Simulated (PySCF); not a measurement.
# WO₄ (-2): NMR shieldings

Aim: compute the NMR shieldings of WO₄ (-2) (`[O]=[W-2](=[O])(=[O])=[O]`).

Computed with PySCF 2.14.0 and routines of our own; the level stands in each step. Atoms count from 0.

## (1) The starting structure

5 atoms, charge -2, multiplicity 1; geometry from: GFN2-xTB.

## (2) Relaxing the molecule at PBE0-D3(BJ)/def2-SVP

The job: settings as JSON, then the geometry in Å.

```
{"job": {"xc": "PBE0", "basis": "def2-SVP", "d3": "d3bj", "grid": 1, "maxiter": 30, "shake": 0.03, "kind": "geom"}, "charge": -2, "multiplicity": 1}
W      0.061180    -0.077340     0.012670
O     -0.005780    -0.032260     1.797030
O      1.635900     0.004660    -0.637250
O     -0.757650     1.482830    -0.591630
O     -0.858800    -1.488370    -0.642950
```

Run with:

```console
> OMP_NUM_THREADS=1 python heavy_run.py task.json out
```

The driver reads the jobs from task.json and runs them one after another.

The program printed:

```text
step   0  E = -367.55057612  max force = 0.115314
step   1  E = -367.56081642  max force = 0.050146
step   2  E = -367.56326440  max force = 0.009945
step   3  E = -367.56347551  max force = 0.005744
step   4  E = -367.56355658  max force = 0.001050
step   5  E = -367.56355810  max force = 0.000599
step   6  E = -367.56356047  max force = 0.000197
optimisation converged
```

Run time: 26 s. Hardware: 1 thread of Arm Neoverse V2, shared host; peak memory 0.33 GiB.

Step by step:

| step | energy from step 0 (eV) | largest force component (eV/Å) |
| --- | --- | --- |
| 0 | 0.0000 | 5.9297 |
| 1 | -0.2787 | 2.5786 |
| 2 | -0.3453 | 0.5114 |
| 3 | -0.3510 | 0.2954 |
| 4 | -0.3532 | 0.0540 |
| 5 | -0.3533 | 0.0308 |
| 6 | -0.3533 | 0.0101 |

Distances of close pairs at the start and the end, largest changes first:

| bond | before (Å) | after (Å) | change (Å) |
| --- | --- | --- | --- |
| W0–O2 | 1.706 | 1.792 | +0.086 |
| W0–O3 | 1.863 | 1.792 | -0.071 |
| W0–O4 | 1.808 | 1.792 | -0.016 |
| W0–O1 | 1.786 | 1.792 | +0.005 |

The next job starts from the end point, and lists it.

| at the end point | value |
| --- | --- |
| point group (found at 0.08 Å tolerance) | Td |
| rotational constants (GHz, main isotopes) | 3.692, 3.690, 3.689 |

## (3) NMR shieldings: PBE/pcJ-1 W:dyall-v2z, spin–orbit

The job: settings as JSON, then the geometry in Å.

```
{"job": {"xc": "PBE", "basis": {"default": "pcJ-1", "W": "dyall-v2z"}, "rel": "so", "kind": "hnmr"}, "charge": -2, "multiplicity": 1}
W      0.014572    -0.022074    -0.012483
O      0.030927    -0.038285     1.778952
O      1.698357    -0.043753    -0.624295
O     -0.811339     1.460226    -0.589115
O     -0.857667    -1.466593    -0.615189
```

Level: PBE/pcJ-1 W:dyall-v2z GIAO NMR shielding, X2C with spin-orbit coupling, screened-nuclear two-electron part, Gaussian nuclei, gas phase.

The program printed:

```text
spin-free SCF
coarse grid: 29656 points
cycle   1  E = -16442.6772627450  dE =  1.170e+00  |g| = 4.166e+00  |ddm| = 2.414e+00
cycle   2  E = -16421.3239445409  dE =  2.135e+01  |g| = 1.234e+01  |ddm| = 1.347e+01
cycle   3  E = -16444.7535888182  dE = -2.343e+01  |g| = 9.931e-01  |ddm| = 1.242e+01
cycle   4  E = -16444.8525502332  dE = -9.896e-02  |g| = 5.653e-01  |ddm| = 6.991e-01
cycle   5  E = -16444.8828719479  dE = -3.032e-02  |g| = 3.327e-01  |ddm| = 4.275e-01
cycle   6  E = -16444.8982862477  dE = -1.541e-02  |g| = 1.511e-01  |ddm| = 1.400e-01
cycle   7  E = -16444.9002866458  dE = -2.000e-03  |g| = 1.043e-01  |ddm| = 1.011e-01
cycle   8  E = -16444.9022273450  dE = -1.941e-03  |g| = 2.235e-02  |ddm| = 5.678e-02
cycle   9  E = -16444.9023269689  dE = -9.962e-05  |g| = 1.920e-03  |ddm| = 1.599e-02
cycle  10  E = -16444.9023260038  dE =  9.651e-07  |g| = 2.672e-03  |ddm| = 2.154e-03
final grid: 60424 points
cycle  11  E = -16444.9030632809  dE = -7.256e-05  |g| = 6.804e-02  |ddm| = 7.233e-03
cycle  12  E = -16444.9027172393  dE =  3.460e-04  |g| = 4.372e-02  |ddm| = 2.914e-02
cycle  13  E = -16444.9008694409  dE =  1.848e-03  |g| = 1.072e-01  |ddm| = 8.069e-02
cycle  14  E = -16444.9030855859  dE = -2.216e-03  |g| = 5.831e-04  |ddm| = 5.732e-02
cycle  15  E = -16444.9030855203  dE =  6.556e-08  |g| = 8.316e-04  |ddm| = 7.495e-04
cycle  16  E = -16444.9030856485  dE = -1.282e-07  |g| = 1.227e-04  |ddm| = 4.557e-04
cycle  17  E = -16444.9030856505  dE = -1.983e-09  |g| = 4.723e-05  |ddm| = 8.278e-05
converged SCF energy = -16444.9030856505
two-component SCF
cycle   1  E = -16437.5919973100  dE = -1.644e+04  |FDS-SDF| = 4.288e+02
cycle   2  E = -16456.8799064846  dE = -1.929e+01  |FDS-SDF| = 5.857e-01
cycle   3  E = -16456.8792790312  dE =  6.275e-04  |FDS-SDF| = 1.708e-01
cycle   4  E = -16456.8733021725  dE =  5.977e-03  |FDS-SDF| = 2.983e-01
cycle   5  E = -16456.8790592066  dE = -5.757e-03  |FDS-SDF| = 8.219e-02
cycle   6  E = -16456.8802360240  dE = -1.177e-03  |FDS-SDF| = 1.081e-02
cycle   7  E = -16456.8802512022  dE = -1.518e-05  |FDS-SDF| = 1.438e-03
cycle   8  E = -16456.8802514785  dE = -2.763e-07  |FDS-SDF| = 4.485e-04
cycle   9  E = -16456.8802514908  dE = -1.231e-08  |FDS-SDF| = 3.526e-04
cycle  10  E = -16456.8802515150  dE = -2.423e-08  |FDS-SDF| = 2.006e-05
converged, E = -16456.8802515150

Field gradients (au) and densities at the nuclei (bohr^-3)
atom        Vxx        Vyy        Vzz        centre      nuclear mean
  0 W      0.0004     0.0105    -0.0109    1429938.912    1325743.343
  1 O     -0.0298    -0.0304     0.0602        311.829        311.819
  2 O     -0.0303    -0.0305     0.0608        311.829        311.819
  3 O     -0.0299    -0.0308     0.0606        311.829        311.819
  4 O     -0.0299    -0.0302     0.0602        311.829        311.819
without picture change
  0 W                           -0.0131                   3653255.030

Core orbital energies (eV)
atom   shell        mean    spread
  0 W  1s       -69232.487   0.000
  0 W  2s       -11938.421   0.000
  0 W  3s        -2741.391   0.000
  0 W  4s         -556.685   0.000
  0 W  5s          -67.881   0.000
  0 W  2p1/2    -11414.424   0.000
  0 W  2p3/2    -10069.084   0.000
  0 W  3p1/2     -2508.668   0.000
  0 W  3p3/2     -2217.137   0.000
  0 W  4p1/2      -460.203   0.000
  0 W  4p3/2      -392.556   0.000
  0 W  5p1/2       -39.505   0.000
  0 W  5p3/2       -29.988   0.001
  0 W  3d3/2     -1825.965   0.000
  0 W  3d5/2     -1762.806   0.001
  0 W  4d3/2      -234.233   0.000
  0 W  4d5/2      -221.706   0.008
  0 W  4f5/2       -23.387   0.011
  0 W  4f7/2       -21.192   0.032

vertical triplet (scalar unrestricted SCF): 4.613 eV

Shielding tensors (ppm)
atom      isotropic    diamagn.    paramagn.     s11        s22        s33       span
  0 W      4181.93     7763.38    -3581.45    4177.99    4181.61    4186.18       8.19
  1 O      -133.87      414.86     -548.74    -227.19    -226.72      52.29     279.48
  2 O      -133.82      414.85     -548.66    -226.99    -226.72      52.25     279.24
  3 O      -133.82      414.86     -548.68    -227.06    -226.67      52.28     279.34
  4 O      -133.87      414.85     -548.72    -227.01    -226.88      52.29     279.30
```

It took 1.7 min on 1 thread of Arm Neoverse V2, shared host; peak memory 1.2 GiB.

In short:

| quantity | value |
| --- | --- |
| energy from spin-orbit coupling | -11.9772 Eh |

## (4) NMR shieldings: PBE/pcJ-1 W:dyall-v2z, spin–orbit

The job: settings as JSON, then the geometry in Å.

```
{"job": {"xc": "PBE", "basis": {"default": "pcJ-1", "W": "dyall-v2z"}, "rel": "so", "snso": false, "kind": "hnmr"}, "charge": -2, "multiplicity": 1}
W      0.014572    -0.022074    -0.012483
O      0.030927    -0.038285     1.778952
O      1.698357    -0.043753    -0.624295
O     -0.811339     1.460226    -0.589115
O     -0.857667    -1.466593    -0.615189
```

Method: PBE/pcJ-1 W:dyall-v2z GIAO NMR shielding, X2C with spin-orbit coupling, one-electron part alone, Gaussian nuclei, gas phase.

The program printed:

```text
spin-free SCF
coarse grid: 29656 points
cycle   1  E = -16442.6772627450  dE =  1.170e+00  |g| = 4.166e+00  |ddm| = 2.414e+00
cycle   2  E = -16421.3239445409  dE =  2.135e+01  |g| = 1.234e+01  |ddm| = 1.347e+01
cycle   3  E = -16444.7535888182  dE = -2.343e+01  |g| = 9.931e-01  |ddm| = 1.242e+01
cycle   4  E = -16444.8525502332  dE = -9.896e-02  |g| = 5.653e-01  |ddm| = 6.991e-01
cycle   5  E = -16444.8828719479  dE = -3.032e-02  |g| = 3.327e-01  |ddm| = 4.275e-01
cycle   6  E = -16444.8982862477  dE = -1.541e-02  |g| = 1.511e-01  |ddm| = 1.400e-01
cycle   7  E = -16444.9002866458  dE = -2.000e-03  |g| = 1.043e-01  |ddm| = 1.011e-01
cycle   8  E = -16444.9022273450  dE = -1.941e-03  |g| = 2.235e-02  |ddm| = 5.678e-02
cycle   9  E = -16444.9023269689  dE = -9.962e-05  |g| = 1.920e-03  |ddm| = 1.599e-02
cycle  10  E = -16444.9023260038  dE =  9.651e-07  |g| = 2.672e-03  |ddm| = 2.154e-03
final grid: 60424 points
cycle  11  E = -16444.9030632809  dE = -7.256e-05  |g| = 6.804e-02  |ddm| = 7.233e-03
cycle  12  E = -16444.9027172393  dE =  3.460e-04  |g| = 4.372e-02  |ddm| = 2.914e-02
cycle  13  E = -16444.9008694409  dE =  1.848e-03  |g| = 1.072e-01  |ddm| = 8.069e-02
cycle  14  E = -16444.9030855859  dE = -2.216e-03  |g| = 5.831e-04  |ddm| = 5.732e-02
cycle  15  E = -16444.9030855203  dE =  6.556e-08  |g| = 8.316e-04  |ddm| = 7.495e-04
cycle  16  E = -16444.9030856485  dE = -1.282e-07  |g| = 1.227e-04  |ddm| = 4.557e-04
cycle  17  E = -16444.9030856505  dE = -1.983e-09  |g| = 4.723e-05  |ddm| = 8.278e-05
converged SCF energy = -16444.9030856505
two-component SCF
cycle   1  E = -16437.1548166326  dE = -1.644e+04  |FDS-SDF| = 4.403e+02
cycle   2  E = -16457.6374790692  dE = -2.048e+01  |FDS-SDF| = 6.242e-01
cycle   3  E = -16457.6366116434  dE =  8.674e-04  |FDS-SDF| = 1.877e-01
cycle   4  E = -16457.6285550469  dE =  8.057e-03  |FDS-SDF| = 3.364e-01
cycle   5  E = -16457.6364985280  dE = -7.943e-03  |FDS-SDF| = 8.845e-02
cycle   6  E = -16457.6378692525  dE = -1.371e-03  |FDS-SDF| = 1.172e-02
cycle   7  E = -16457.6378869594  dE = -1.771e-05  |FDS-SDF| = 1.573e-03
cycle   8  E = -16457.6378872910  dE = -3.316e-07  |FDS-SDF| = 4.703e-04
cycle   9  E = -16457.6378872985  dE = -7.498e-09  |FDS-SDF| = 4.100e-04
cycle  10  E = -16457.6378873302  dE = -3.173e-08  |FDS-SDF| = 2.363e-05
cycle  11  E = -16457.6378873305  dE = -2.256e-10  |FDS-SDF| = 1.441e-06
converged, E = -16457.6378873305

Field gradients (au) and densities at the nuclei (bohr^-3)
atom        Vxx        Vyy        Vzz        centre      nuclear mean
  0 W      0.0004     0.0105    -0.0109    1430243.454    1326043.799
  1 O     -0.0308    -0.0314     0.0621        311.830        311.819
  2 O     -0.0312    -0.0314     0.0627        311.830        311.819
  3 O     -0.0308    -0.0317     0.0625        311.830        311.819
  4 O     -0.0309    -0.0312     0.0621        311.830        311.819
without picture change
  0 W                           -0.0131                   3653224.793

Core orbital energies (eV)
atom   shell        mean    spread
  0 W  1s       -69231.599   0.000
  0 W  2s       -11938.173   0.000
  0 W  3s        -2741.317   0.000
  0 W  4s         -556.667   0.000
  0 W  5s          -67.872   0.000
  0 W  2p1/2    -11443.087   0.000
  0 W  2p3/2    -10058.056   0.000
  0 W  3p1/2     -2514.805   0.000
  0 W  3p3/2     -2214.709   0.000
  0 W  4p1/2      -461.638   0.000
  0 W  4p3/2      -391.998   0.000
  0 W  5p1/2       -39.709   0.000
  0 W  5p3/2       -29.907   0.001
  0 W  3d3/2     -1831.994   0.000
  0 W  3d5/2     -1758.903   0.001
  0 W  4d3/2      -235.436   0.000
  0 W  4d5/2      -220.937   0.008
  0 W  4f5/2       -24.159   0.009
  0 W  4f7/2       -20.623   0.036

Shielding tensors (ppm)
atom      isotropic    diamagn.    paramagn.     s11        s22        s33       span
  0 W      4133.26     7765.38    -3632.12    4129.28    4132.95    4137.55       8.28
  1 O      -131.72      414.88     -546.60    -225.15    -224.68      54.67     279.82
  2 O      -131.66      414.87     -546.53    -224.94    -224.68      54.64     279.57
  3 O      -131.66      414.88     -546.54    -225.01    -224.63      54.66     279.67
  4 O      -131.71      414.87     -546.58    -224.97    -224.84      54.67     279.64
```

Run time: 80 s. Hardware: 1 thread of Arm Neoverse V2, shared host; peak memory 1.3 GiB.

Key values:

| quantity | value |
| --- | --- |
| energy from spin-orbit coupling | -12.7348 Eh |

## (5) NMR shieldings: PBE/pcJ-1 W:dyall-v2z, spin-free

The job: settings as JSON, then the geometry in Å.

```
{"job": {"xc": "PBE", "basis": {"default": "pcJ-1", "W": "dyall-v2z"}, "rel": "sf", "kind": "hnmr"}, "charge": -2, "multiplicity": 1}
W      0.014572    -0.022074    -0.012483
O      0.030927    -0.038285     1.778952
O      1.698357    -0.043753    -0.624295
O     -0.811339     1.460226    -0.589115
O     -0.857667    -1.466593    -0.615189
```

Level: PBE/pcJ-1 W:dyall-v2z GIAO NMR shielding, spin-free X2C, Gaussian nuclei, gas phase.

The program printed:

```text
spin-free SCF
coarse grid: 29656 points
cycle   1  E = -16442.6772627450  dE =  1.170e+00  |g| = 4.166e+00  |ddm| = 2.414e+00
cycle   2  E = -16421.3239445409  dE =  2.135e+01  |g| = 1.234e+01  |ddm| = 1.347e+01
cycle   3  E = -16444.7535888182  dE = -2.343e+01  |g| = 9.931e-01  |ddm| = 1.242e+01
cycle   4  E = -16444.8525502332  dE = -9.896e-02  |g| = 5.653e-01  |ddm| = 6.991e-01
cycle   5  E = -16444.8828719479  dE = -3.032e-02  |g| = 3.327e-01  |ddm| = 4.275e-01
cycle   6  E = -16444.8982862477  dE = -1.541e-02  |g| = 1.511e-01  |ddm| = 1.400e-01
cycle   7  E = -16444.9002866458  dE = -2.000e-03  |g| = 1.043e-01  |ddm| = 1.011e-01
cycle   8  E = -16444.9022273450  dE = -1.941e-03  |g| = 2.235e-02  |ddm| = 5.678e-02
cycle   9  E = -16444.9023269689  dE = -9.962e-05  |g| = 1.920e-03  |ddm| = 1.599e-02
cycle  10  E = -16444.9023260038  dE =  9.651e-07  |g| = 2.672e-03  |ddm| = 2.154e-03
final grid: 60424 points
cycle  11  E = -16444.9030632809  dE = -7.256e-05  |g| = 6.804e-02  |ddm| = 7.233e-03
cycle  12  E = -16444.9027172393  dE =  3.460e-04  |g| = 4.372e-02  |ddm| = 2.914e-02
cycle  13  E = -16444.9008694409  dE =  1.848e-03  |g| = 1.072e-01  |ddm| = 8.069e-02
cycle  14  E = -16444.9030855859  dE = -2.216e-03  |g| = 5.831e-04  |ddm| = 5.732e-02
cycle  15  E = -16444.9030855203  dE =  6.556e-08  |g| = 8.316e-04  |ddm| = 7.495e-04
cycle  16  E = -16444.9030856485  dE = -1.282e-07  |g| = 1.227e-04  |ddm| = 4.557e-04
cycle  17  E = -16444.9030856505  dE = -1.983e-09  |g| = 4.723e-05  |ddm| = 8.278e-05
converged SCF energy = -16444.9030856505
check of the scalar solution
cycle   1  E = -16444.9030856505  dE = -1.644e+04  |FDS-SDF| = 4.723e-05
cycle   2  E = -16444.9030856453  dE =  5.257e-09  |FDS-SDF| = 1.786e-04
cycle   3  E = -16444.9030856511  dE = -5.824e-09  |FDS-SDF| = 2.314e-05
converged, E = -16444.9030856511

Field gradients (au) and densities at the nuclei (bohr^-3)
atom        Vxx        Vyy        Vzz        centre      nuclear mean
  0 W      0.0004     0.0104    -0.0108    1423169.189    1319094.588
  1 O     -0.0250    -0.0256     0.0507        311.828        311.818
  2 O     -0.0255    -0.0257     0.0512        311.828        311.818
  3 O     -0.0251    -0.0260     0.0511        311.828        311.818
  4 O     -0.0251    -0.0255     0.0506        311.828        311.818
without picture change
  0 W                           -0.0131                   3653739.386

Core orbital energies (eV)
atom   shell        mean    spread
  0 W  1s       -69245.906   0.000
  0 W  2s       -11941.518   0.000
  0 W  3s        -2742.279   0.000
  0 W  4s         -556.930   0.000
  0 W  5s          -67.950   0.000
  0 W  2p       -10478.571   0.000
  0 W  3p        -2306.584   0.000
  0 W  4p         -413.224   0.000
  0 W  5p          -32.835   0.001
  0 W  3d        -1788.364   0.001
  0 W  4d         -226.781   0.012
  0 W  4f          -22.215   0.056

Shielding tensors (ppm)
atom      isotropic    diamagn.    paramagn.     s11        s22        s33       span
  0 W       852.06     8896.42    -8044.36     848.75     851.77     855.67       6.93
  1 O      -135.66      416.98     -552.64    -217.65    -217.17      27.85     245.50
  2 O      -135.62      416.96     -552.58    -217.47    -217.20      27.81     245.28
  3 O      -135.61      416.98     -552.59    -217.53    -217.12      27.83     245.35
  4 O      -135.65      416.96     -552.61    -217.47    -217.32      27.85     245.31
```

It took 25 s on 1 thread of Arm Neoverse V2, shared host; peak memory 1.2 GiB.

## (6) NMR shieldings: PBE/pcJ-1 W:dyall-v2z, spin-free

The job: settings as JSON, then the geometry in Å.

```
{"job": {"xc": "PBE", "basis": {"default": "pcJ-1", "W": "dyall-v2z"}, "rel": "sf", "two": true, "kind": "hnmr"}, "charge": -2, "multiplicity": 1}
W      0.014572    -0.022074    -0.012483
O      0.030927    -0.038285     1.778952
O      1.698357    -0.043753    -0.624295
O     -0.811339     1.460226    -0.589115
O     -0.857667    -1.466593    -0.615189
```

Method: PBE/pcJ-1 W:dyall-v2z GIAO NMR shielding, X2C without spin-orbit coupling but with the spin-dependent field terms, Gaussian nuclei, gas phase.

The program printed:

```text
spin-free SCF
coarse grid: 29656 points
cycle   1  E = -16442.6772627450  dE =  1.170e+00  |g| = 4.166e+00  |ddm| = 2.414e+00
cycle   2  E = -16421.3239445409  dE =  2.135e+01  |g| = 1.234e+01  |ddm| = 1.347e+01
cycle   3  E = -16444.7535888182  dE = -2.343e+01  |g| = 9.931e-01  |ddm| = 1.242e+01
cycle   4  E = -16444.8525502332  dE = -9.896e-02  |g| = 5.653e-01  |ddm| = 6.991e-01
cycle   5  E = -16444.8828719479  dE = -3.032e-02  |g| = 3.327e-01  |ddm| = 4.275e-01
cycle   6  E = -16444.8982862477  dE = -1.541e-02  |g| = 1.511e-01  |ddm| = 1.400e-01
cycle   7  E = -16444.9002866458  dE = -2.000e-03  |g| = 1.043e-01  |ddm| = 1.011e-01
cycle   8  E = -16444.9022273450  dE = -1.941e-03  |g| = 2.235e-02  |ddm| = 5.678e-02
cycle   9  E = -16444.9023269689  dE = -9.962e-05  |g| = 1.920e-03  |ddm| = 1.599e-02
cycle  10  E = -16444.9023260038  dE =  9.651e-07  |g| = 2.672e-03  |ddm| = 2.154e-03
final grid: 60424 points
cycle  11  E = -16444.9030632809  dE = -7.256e-05  |g| = 6.804e-02  |ddm| = 7.233e-03
cycle  12  E = -16444.9027172393  dE =  3.460e-04  |g| = 4.372e-02  |ddm| = 2.914e-02
cycle  13  E = -16444.9008694409  dE =  1.848e-03  |g| = 1.072e-01  |ddm| = 8.069e-02
cycle  14  E = -16444.9030855859  dE = -2.216e-03  |g| = 5.831e-04  |ddm| = 5.732e-02
cycle  15  E = -16444.9030855203  dE =  6.556e-08  |g| = 8.316e-04  |ddm| = 7.495e-04
cycle  16  E = -16444.9030856485  dE = -1.282e-07  |g| = 1.227e-04  |ddm| = 4.557e-04
cycle  17  E = -16444.9030856505  dE = -1.983e-09  |g| = 4.723e-05  |ddm| = 8.278e-05
converged SCF energy = -16444.9030856505
two-component SCF
cycle   1  E = -16444.9030856515  dE = -1.644e+04  |FDS-SDF| = 4.723e-05
cycle   2  E = -16444.9030856462  dE =  5.297e-09  |FDS-SDF| = 1.786e-04
cycle   3  E = -16444.9030856520  dE = -5.854e-09  |FDS-SDF| = 2.314e-05
converged, E = -16444.9030856520

Field gradients (au) and densities at the nuclei (bohr^-3)
atom        Vxx        Vyy        Vzz        centre      nuclear mean
  0 W      0.0004     0.0104    -0.0108    1423169.189    1319094.588
  1 O     -0.0250    -0.0256     0.0507        311.828        311.818
  2 O     -0.0255    -0.0257     0.0512        311.828        311.818
  3 O     -0.0251    -0.0260     0.0511        311.828        311.818
  4 O     -0.0251    -0.0255     0.0506        311.828        311.818
without picture change
  0 W                           -0.0131                   3653739.386

Core orbital energies (eV)
atom   shell        mean    spread
  0 W  1s       -69245.906   0.000
  0 W  2s       -11941.518   0.000
  0 W  3s        -2742.279   0.000
  0 W  4s         -556.930   0.000
  0 W  5s          -67.950   0.000
  0 W  2p1/2    -10478.571   0.000
  0 W  2p3/2    -10478.571   0.000
  0 W  3p1/2     -2306.585   0.000
  0 W  3p3/2     -2306.584   0.000
  0 W  4p1/2      -413.224   0.000
  0 W  4p3/2      -413.224   0.000
  0 W  5p1/2       -32.835   0.000
  0 W  5p3/2       -32.834   0.001
  0 W  3d3/2     -1788.365   0.000
  0 W  3d5/2     -1788.364   0.001
  0 W  4d3/2      -226.788   0.000
  0 W  4d5/2      -226.776   0.000
  0 W  4f5/2       -22.229   0.041
  0 W  4f7/2       -22.204   0.015

Shielding tensors (ppm)
atom      isotropic    diamagn.    paramagn.     s11        s22        s33       span
  0 W      4561.17     7717.81    -3156.64    4557.86    4560.88    4564.78       6.92
  1 O      -132.47      414.78     -547.25    -214.37    -213.88      30.83     245.21
  2 O      -132.44      414.76     -547.20    -214.18    -213.92      30.80     244.98
  3 O      -132.42      414.78     -547.20    -214.24    -213.84      30.81     245.05
  4 O      -132.47      414.76     -547.23    -214.18    -214.04      30.83     245.01
```

Run time: 64 s. Hardware: 1 thread of Arm Neoverse V2, shared host; peak memory 1.3 GiB.

(Continued in part 2 of 2.)
